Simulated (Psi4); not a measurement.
# wB97X-D/def2-TZVPP (density fitting, core potential, sweep point 4) run of OsO4 (osmium tetroxide), part 2 of 2

Psi4 1.11. The steps go on from the part before.

### Step 3. The triplet at the same level

File o4os.inp:

```
memory 1600 MB

molecule geom {
  0 3
  O     -0.891820    -0.135090     1.429830
  Os     0.000000     0.000000     0.000000
  O      1.432030    -0.887020     0.143110
  O     -0.909910    -0.603230    -1.290800
  O      0.369690     1.625340    -0.282130
  symmetry c1
}

set {
  basis def2-TZVPP
  reference uks
  puream true
  scf_type df
  dft_radial_points 99
  dft_spherical_points 590
  maxiter 100
}

e, wfn = energy("wb97x-d", return_wfn=True)
print_variables()
```

Launch:

```
$ psi4 -n 1 o4os.inp o4os.out
```

o4os.out:

```text
Psi4 1.11 release

   => Loading Basis Set <=

    Name: DEF2-TZVPP
    Role: ORBITAL
    Keyword: BASIS

    !!!  WARNING: ECP capability is in beta. Please check occupations closely.  !!!

   => WB97X-D: Empirical Dispersion <=

    Chai and Head-Gordon Dispersion Correction

        s6 =       1.000000

         ---------------------------------------------------------
                                   SCF
                              UKS Reference
                        1 Threads,   1525 MiB Core
         ---------------------------------------------------------

  ==> Geometry <==

    Molecular point group: c1
    Full point group: C1

    Geometry (in Angstrom), charge = 0, multiplicity = 3:

       Center              X                  Y                   Z               Mass
    ------------   -----------------  -----------------  -----------------  -----------------
         O           -0.891819375055    -0.135090000000     1.429829375055    15.994914619570
         OS           0.000000624945     0.000000000000    -0.000000624945   191.961477000000
         O            1.432030624945    -0.887020000000     0.143109375055    15.994914619570
         O           -0.909909375055    -0.603230000000    -1.290800624945    15.994914619570
         O            0.369690624945     1.625340000000    -0.282130624945    15.994914619570

  Running in c1 symmetry.

  Rotational constants: A =      0.13829  B =      0.13829  C =      0.13829 [cm^-1]
  Rotational constants: A =   4145.77300  B =   4145.76533  C =   4145.76108 [MHz]
  Nuclear repulsion =  233.872237542122008

  Charge       = 0
  Multiplicity = 3
  Electrons    = 48
  Nalpha       = 25
  Nbeta        = 23

  ==> Algorithm <==

  SCF Algorithm Type is DF.
  DIIS enabled.
  MOM disabled.
  Fractional occupation disabled.
  Guess Type is SAD.
  Energy threshold   = 1.00e-06
  Density threshold  = 1.00e-06
  Integral threshold = 1.00e-12

  ==> Primary Basis <==

  Basis Set: DEF2-TZVPP
    Blend: DEF2-TZVPP
    Number of shells: 60
    Number of basis functions: 180
    Number of Cartesian functions: 215
    Spherical Harmonics?: true
    Max angular momentum: 4

  Core potential: DEF2-TZVPP
    Number of shells: 4
    Number of ECP primitives: 10
    Number of ECP core electrons: 60
    Max angular momentum: 3

  ==> DFT Potential <==

   => LibXC <=

    Version 7.1.2

   => Composite Functional: WB97X-D <=

    wB97X-D Hyb-GGA Exchange-Correlation Functional

    Deriv               =              1
    GGA                 =           TRUE
    Meta                =          FALSE

    Exchange Hybrid     =           TRUE
    MP2 Hybrid          =          FALSE

   => Exchange-Correlation Functionals <=

    1.0000   wB97X-D range-separated functional

   => Exact (HF) Exchange <=

    0.7780            HF,LR [omega = 0.2000]
    0.2220               HF

   => LibXC Density Thresholds  <==

    XC_HYB_GGA_XC_WB97X_D:  1.00E-14

   => Molecular Quadrature <=

    Radial Scheme          =       TREUTLER
    Pruning Scheme         =           NONE
    Nuclear Scheme         =       TREUTLER

    Blocking Scheme        =         OCTREE
    BS radius alpha        =              1
    Pruning alpha          =              1
    Radial Points          =             99
    Spherical Points       =            590
    Total Points           =         281155
    Total Blocks           =           2140
    Max Points             =            256
    Max Functions          =            174
    Weights Tolerance      =       1.00E-15

   => Loading Basis Set <=

    Name: (DEF2-TZVPP AUX)
    Role: JKFIT
    Keyword: DF_BASIS_SCF

  ==> Integral Setup <==

  DFHelper Memory: AOs need 0.391 GiB; user supplied 0.391 GiB.
  SCF_SUBTYPE=INCORE selected. In-core MEM_DF algorithm will be used.
  Using in-core AOs.

  ==> MemDFJK: Density-Fitted J/K Matrices <==

    J tasked:                   Yes
    K tasked:                   Yes
    wK tasked:                  Yes
    Omega:                2.000E-01
    Memory [MiB]:               400
    Algorithm:                 Core
    Schwarz Cutoff:           1E-12
    Mask sparsity (%):       2.1605
    Fitting Condition:        1E-10

   => Auxiliary Basis Set <=

  Basis Set: (DEF2-TZVPP AUX)
    Blend: DEF2-UNIVERSAL-JKFIT
    Number of shells: 145
    Number of basis functions: 535
    Number of Cartesian functions: 713
    Spherical Harmonics?: true
    Max angular momentum: 6

  Cached 50.0% of DFT collocation blocks in 0.507 [GiB].

  Minimum eigenvalue in the overlap matrix is 9.4745451990E-04.
  Reciprocal condition number of the overlap matrix is 1.7709869271E-04.
    Using symmetric orthogonalization.

  ==> Pre-Iterations <==

  SCF Guess: Superposition of Atomic Densities via on-the-fly atomic UHF (no occupation information).

   -------------------------
    Irrep   Nso     Nmo
   -------------------------
     A        180     180
   -------------------------
    Total     180     180
   -------------------------

  ==> Iterations <==

                           Total Energy        Delta E     RMS |[F,P]|

   @DF-UKS iter SAD:  -390.20734975989490   -3.90207e+02   0.00000e+00
   @DF-UKS iter   1:  -390.40401116837393   -1.96661e-01   9.68758e-03 ADIIS/DIIS
   @DF-UKS iter   2:  -385.54214642669393    4.86186e+00   2.22671e-02 ADIIS/DIIS
   @DF-UKS iter   3:  -391.31692806788692   -5.77478e+00   4.33284e-03 ADIIS/DIIS
   @DF-UKS iter   4:  -391.40973529396700   -9.28072e-02   3.27399e-03 ADIIS/DIIS
   @DF-UKS iter   5:  -391.53426921537823   -1.24534e-01   2.53607e-04 ADIIS/DIIS
   @DF-UKS iter   6:  -391.53564429227089   -1.37508e-03   1.02839e-04 ADIIS/DIIS
   @DF-UKS iter   7:  -391.53609288634317   -4.48594e-04   7.76354e-05 DIIS
   @DF-UKS iter   8:  -391.53626962357362   -1.76737e-04   5.05235e-05 DIIS
   @DF-UKS iter   9:  -391.53651292499495   -2.43301e-04   2.42938e-05 DIIS
   @DF-UKS iter  10:  -391.53661608134649   -1.03156e-04   2.39945e-05 DIIS
   @DF-UKS iter  11:  -391.53666977502758   -5.36937e-05   1.58450e-05 DIIS
   @DF-UKS iter  12:  -391.53673329306798   -6.35180e-05   1.14591e-05 DIIS
   @DF-UKS iter  13:  -391.53677899596568   -4.57029e-05   7.09002e-06 DIIS
   @DF-UKS iter  14:  -391.53679873972879   -1.97438e-05   5.29993e-06 DIIS
   @DF-UKS iter  15:  -391.53680853848363   -9.79875e-06   3.47906e-06 DIIS
   @DF-UKS iter  16:  -391.53681431922769   -5.78074e-06   2.74876e-06 DIIS
   @DF-UKS iter  17:  -391.53681686464660   -2.54542e-06   2.39644e-06 DIIS
   @DF-UKS iter  18:  -391.53681940945984   -2.54481e-06   2.04023e-06 DIIS
   @DF-UKS iter  19:  -391.53682361815640   -4.20870e-06   1.49802e-06 DIIS
   @DF-UKS iter  20:  -391.53682530100502   -1.68285e-06   1.10809e-06 DIIS
   @DF-UKS iter  21:  -391.53682550234890   -2.01344e-07   8.20325e-07 DIIS
  Energy and wave function converged.

  ==> Post-Iterations <==

   Electrons on quadrature grid:
      Nalpha   =   25.0000000160 ; deviation = 1.599e-08
      Nbeta    =   22.9999997989 ; deviation = -2.011e-07
      Ntotal   =   47.9999998149 ; deviation = -1.851e-07

   @Spin Contamination Metric:   2.067024615E-02
   @S^2 Expected:                2.000000000E+00
   @S^2 Observed:                2.020670246E+00
   @S   Expected:                1.000000000E+00
   @S   Observed:                1.000000000E+00

    Orbital Energies [Eh]
    ---------------------

    Alpha Occupied:

       1A    -19.379642     2A    -19.379402     3A    -19.323162
       4A    -19.323078     5A     -3.777565     6A     -2.213123
       7A     -2.208916     8A     -2.204641     9A     -1.167805
      10A     -1.151051    11A     -1.098144    12A     -1.087023
      13A     -0.672134    14A     -0.636189    15A     -0.635697
      16A     -0.626922    17A     -0.615940    18A     -0.555882
      19A     -0.542695    20A     -0.501112    21A     -0.496881
      22A     -0.466636    23A     -0.465575    24A     -0.455514
      25A     -0.314409

    Alpha Virtual:

      26A     -0.078022    27A      0.004397    28A      0.010820
      29A      0.017010    30A      0.057317    31A      0.134531
      32A      0.135202    33A      0.138251    34A      0.303923
      35A      0.339385    36A      0.339976    37A      0.341219
      38A      0.367992    39A      0.372102    40A      0.480566
      41A      0.487680    42A      0.491250    43A      0.513677
      44A      0.560388    45A      0.572730    46A      0.575871
      47A      0.580000    48A      0.588337    49A      0.595520
      50A      0.670501    51A      0.679148    52A      0.680225
      53A      0.707134    54A      0.707592    55A      0.810881
      56A      0.895540    57A      0.914598    58A      0.915237
      59A      0.925941    60A      0.931371    61A      0.934572
      62A      1.064515    63A      1.066085    64A      1.067637
      65A      1.275408    66A      1.276511    67A      1.375369
      68A      1.447927    69A      1.448747    70A      1.473987
      71A      1.475498    72A      1.494763    73A      1.587980
      74A      1.588834    75A      1.598759    76A      1.674404
      77A      1.685580    78A      1.693824    79A      1.739910
      80A      1.981313    81A      1.995708    82A      2.000383
      83A      2.004339    84A      2.009421    85A      2.020325
      86A      2.126547    87A      2.140043    88A      2.141806
      89A      2.184390    90A      2.190091    91A      2.192006
      92A      2.571218    93A      2.597771    94A      2.608214
      95A      2.618626    96A      2.662117    97A      2.686062
      98A      2.691800    99A      2.713312   100A      2.717126
     101A      2.756846   102A      2.768153   103A      2.769504
     104A      2.780495   105A      2.794736   106A      2.816207
     107A      2.954555   108A      3.035850   109A      3.046499
     110A      3.048355   111A      3.133471   112A      3.145233
     113A      3.298245   114A      3.299739   115A      3.302598
     116A      3.526685   117A      3.527618   118A      3.533491
     119A      3.543171   120A      3.920189   121A      4.379509
     122A      4.397035   123A      4.417499   124A      5.087612
     125A      5.090297   126A      5.099038   127A      5.105851
     128A      5.128527   129A      5.144946   130A      5.157544
     131A      5.185729   132A      5.186823   133A      5.195889
     134A      5.196702   135A      5.203435   136A      5.218214
     137A      5.237517   138A      5.242342   139A      5.248783
     140A      5.334053   141A      5.337612   142A      5.340358
     143A      5.432944   144A      5.443336   145A      5.591218
     146A      5.619100   147A      5.633450   148A      5.837570
     149A      5.881743   150A      5.891283   151A      5.895753
     152A      6.207177   153A      6.210475   154A      6.240723
     155A      6.258864   156A      6.295488   157A      6.350218
     158A      6.372108   159A      6.379329   160A      6.706565
     161A      6.725581   162A      6.737016   163A      6.748323
     164A      6.773616   165A      6.781539   166A      6.807628
     167A      6.818032   168A      6.839454   169A      6.848437
     170A      6.876811   171A      6.996001   172A     38.193292
     173A     38.194977   174A     38.204449   175A     43.286678
     176A     43.766065   177A     43.794806   178A     43.820573
     179A     64.099299   180A    438.517889

    Beta Occupied:

       1A    -19.362971     2A    -19.362768     3A    -19.320169
       4A    -19.320113     5A     -3.761747     6A     -2.199361
       7A     -2.199069     8A     -2.172375     9A     -1.119775
      10A     -1.097029    11A     -1.084566    12A     -1.078631
      13A     -0.623151    14A     -0.616322    15A     -0.609332
      16A     -0.606323    17A     -0.584953    18A     -0.529601
      19A     -0.481409    20A     -0.460789    21A     -0.448126
      22A     -0.447842    23A     -0.431334

    Beta Virtual:

      24A     -0.212608    25A     -0.064303    26A     -0.027947
      27A      0.026441    28A      0.026512    29A      0.031650
      30A      0.059529    31A      0.137628    32A      0.139515
      33A      0.139863    34A      0.309489    35A      0.341661
      36A      0.342036    37A      0.344611    38A      0.374942
      39A      0.379808    40A      0.489404    41A      0.494778
      42A      0.495993    43A      0.516973    44A      0.569181
      45A      0.578748    46A      0.581702    47A      0.591156
      48A      0.593203    49A      0.599182    50A      0.681993
      51A      0.683919    52A      0.684578    53A      0.709699
      54A      0.714280    55A      0.815267    56A      0.917155
      57A      0.921727    58A      0.922383    59A      0.933547
      60A      0.941193    61A      0.948017    62A      1.071146
      63A      1.071987    64A      1.073279    65A      1.280520
      66A      1.297095    67A      1.385967    68A      1.475601
      69A      1.475930    70A      1.490121    71A      1.495640
      72A      1.500677    73A      1.597853    74A      1.601407
      75A      1.602788    76A      1.697569    77A      1.703437
      78A      1.709282    79A      1.744643    80A      2.002600
      81A      2.009562    82A      2.013515    83A      2.016724
      84A      2.016798    85A      2.024769    86A      2.148143
      87A      2.150341    88A      2.153992    89A      2.194996
      90A      2.197410    91A      2.203751    92A      2.608791
      93A      2.619050    94A      2.622194    95A      2.627727
      96A      2.699162    97A      2.707748    98A      2.711471
      99A      2.723141   100A      2.734015   101A      2.772951
     102A      2.778794   103A      2.783173   104A      2.801589
     105A      2.814305   106A      2.822508   107A      2.967462
     108A      3.050001   109A      3.057637   110A      3.063982
     111A      3.154231   112A      3.157617   113A      3.309634
     114A      3.310387   115A      3.317042   116A      3.541553
     117A      3.545517   118A      3.551649   119A      3.556757
     120A      3.931828   121A      4.400549   122A      4.413604
     123A      4.421586   124A      5.134234   125A      5.135024
     126A      5.143152   127A      5.150988   128A      5.153579
     129A      5.160050   130A      5.169229   131A      5.200905
     132A      5.210127   133A      5.217894   134A      5.221883
     135A      5.223075   136A      5.227773   137A      5.249983
     138A      5.255907   139A      5.260371   140A      5.348349
     141A      5.352994   142A      5.357072   143A      5.453505
     144A      5.456278   145A      5.625615   146A      5.627098
     147A      5.642734   148A      5.856840   149A      5.897089
     150A      5.903122   151A      5.909060   152A      6.264528
     153A      6.265069   154A      6.274886   155A      6.311688
     156A      6.313334   157A      6.387707   158A      6.395499
     159A      6.402319   160A      6.752444   161A      6.756384
     162A      6.762173   163A      6.763265   164A      6.786147
     165A      6.812598   166A      6.814091   167A      6.827002
     168A      6.857980   169A      6.870424   170A      6.882061
     171A      7.008147   172A     38.195173   173A     38.196029
     174A     38.208708   175A     43.297530   176A     43.783335
     177A     43.804163   178A     43.823349   179A     64.092395
     180A    438.534264

    Final Occupation by Irrep:
              A
    DOCC [    23 ]
    SOCC [     2 ]
    NA   [    25 ]
    NB   [    23 ]

  @DF-UKS Final Energy:  -391.53682550234890

   => Energetics <=

    Nuclear Repulsion Energy =            233.8722375421220079
    One-Electron Energy =               -1033.0287103095952261
    Two-Electron Energy =                 438.0494929833879496
    DFT Exchange-Correlation Energy =     -30.4291412732118225
    Empirical Dispersion Energy =          -0.0007044450517663
    VV10 Nonlocal Energy =                  0.0000000000000000
    Total Energy =                       -391.5368255023489041

  UHF NO Occupations:
  HONO-2 :   23  A 1.9923558
  HONO-1 :   24  A 1.0000000
  HONO-0 :   25  A 1.0000000
  LUNO+0 :   26  A 0.0076442
  LUNO+1 :   27  A 0.0006524
  LUNO+2 :   28  A 0.0005374
  LUNO+3 :   29  A 0.0003172

Computation Completed

Properties will be evaluated at   0.000000,   0.000000,   0.000000 [a0]

Properties computed using the SCF density matrix

 Multipole Moments:

 ------------------------------------------------------------------------------------
     Multipole            Electronic (a.u.)      Nuclear  (a.u.)        Total (a.u.)
 ------------------------------------------------------------------------------------

 L = 1.  Multiply by 2.5417464519 to convert [e a0] to [Debye]
 Dipole X            :          0.4348172           -0.0000945            0.4347228
 Dipole Y            :          0.1768611            0.0000000            0.1768611
 Dipole Z            :         -0.0336976            0.0000945           -0.0336031
 Magnitude           :                                                    0.4705241

 ------------------------------------------------------------------------------------

	total time  =         69 seconds =       1.15 minutes

  Variable Map:
  ----------------------------------------------------------------------------
  "CURRENT ENERGY"                       =>    -391.536825502349
  "CURRENT REFERENCE ENERGY"             =>    -391.536825502349
  "DD SOLVATION ENERGY"                  =>       0.000000000000
  "DFT FUNCTIONAL TOTAL ENERGY"          =>    -391.536121057297
  "DFT TOTAL ENERGY"                     =>    -391.536825502349
  "DFT VV10 ENERGY"                      =>       0.000000000000
  "DFT XC ENERGY"                        =>     -30.429141273212
  "DISPERSION CORRECTION ENERGY"         =>      -0.000704445052
  "GRID ELECTRONS ALPHA"                 =>      25.000000015987
  "GRID ELECTRONS BETA"                  =>      22.999999798932
  "GRID ELECTRONS TOTAL"                 =>      47.999999814919
  "NUCLEAR REPULSION ENERGY"             =>     233.872237542122
  "ONE-ELECTRON ENERGY"                  =>   -1033.028710309595
  "PCM POLARIZATION ENERGY"              =>       0.000000000000
  "PE ENERGY"                            =>       0.000000000000
  "SCF ITERATION ENERGY"                 =>    -391.536825502349
  "SCF ITERATIONS"                       =>      21.000000000000
  "SCF TOTAL ENERGY"                     =>    -391.536825502349
  "TWO-ELECTRON ENERGY"                  =>     438.049492983388
  "WB97X-D DISPERSION CORRECTION ENERGY" =>      -0.000704445052
  "XC GRID RADIAL POINTS"                =>      99.000000000000
  "XC GRID SPHERICAL POINTS"             =>     590.000000000000
  "XC GRID TOTAL POINTS"                 =>  281155.000000000000

  Array Variable Map:
  ----------------------------------------------------------------------------
  "CURRENT DIPOLE"                       =>       0.434722751498 ... -0.033603114120 1 by 3
  "SCF DIPOLE"                           =>       0.434722751498 ... -0.033603114120 1 by 3
  "SCF TOTAL ENERGIES"                   =>    -390.207349759895 ... -391.536825502349 1 by 22

    Psi4 run time: 0:01:09.84
```

Wall time 72 s (1 thread of Intel Xeon at 2.70GHz, shared host); peak memory 1.2 GiB.

### Step 4. What came out

What follows sums up all 2 parts.

Level: wB97X-D/def2-TZVPP (density fitting, core potential, sweep point 4).

| quantity | value |
| --- | --- |
| singlet: total energy | -391.66994 Eh |
| singlet: dipole moment | 0.00 D |
| singlet: HOMO energy | -12.42 eV |
| singlet: LUMO energy | -2.42 eV |
| singlet: HOMO–LUMO gap | 10.00 eV |
| singlet: dispersion energy | -1.85 kJ/mol |
| triplet: total energy | -391.53683 Eh |
| triplet: dipole moment | 1.20 D |
| triplet: HOMO energy (highest over α and β) | -8.56 eV |
| triplet: LUMO energy (lowest over α and β) | -5.79 eV |
| triplet: dispersion energy | -1.85 kJ/mol |
| triplet: ⟨S²⟩ | 2.021 |
| vertical energy of the triplet above the singlet | 3.622 eV |

At this shape the triplet lies 3.62 eV (349 kJ/mol) above the singlet.
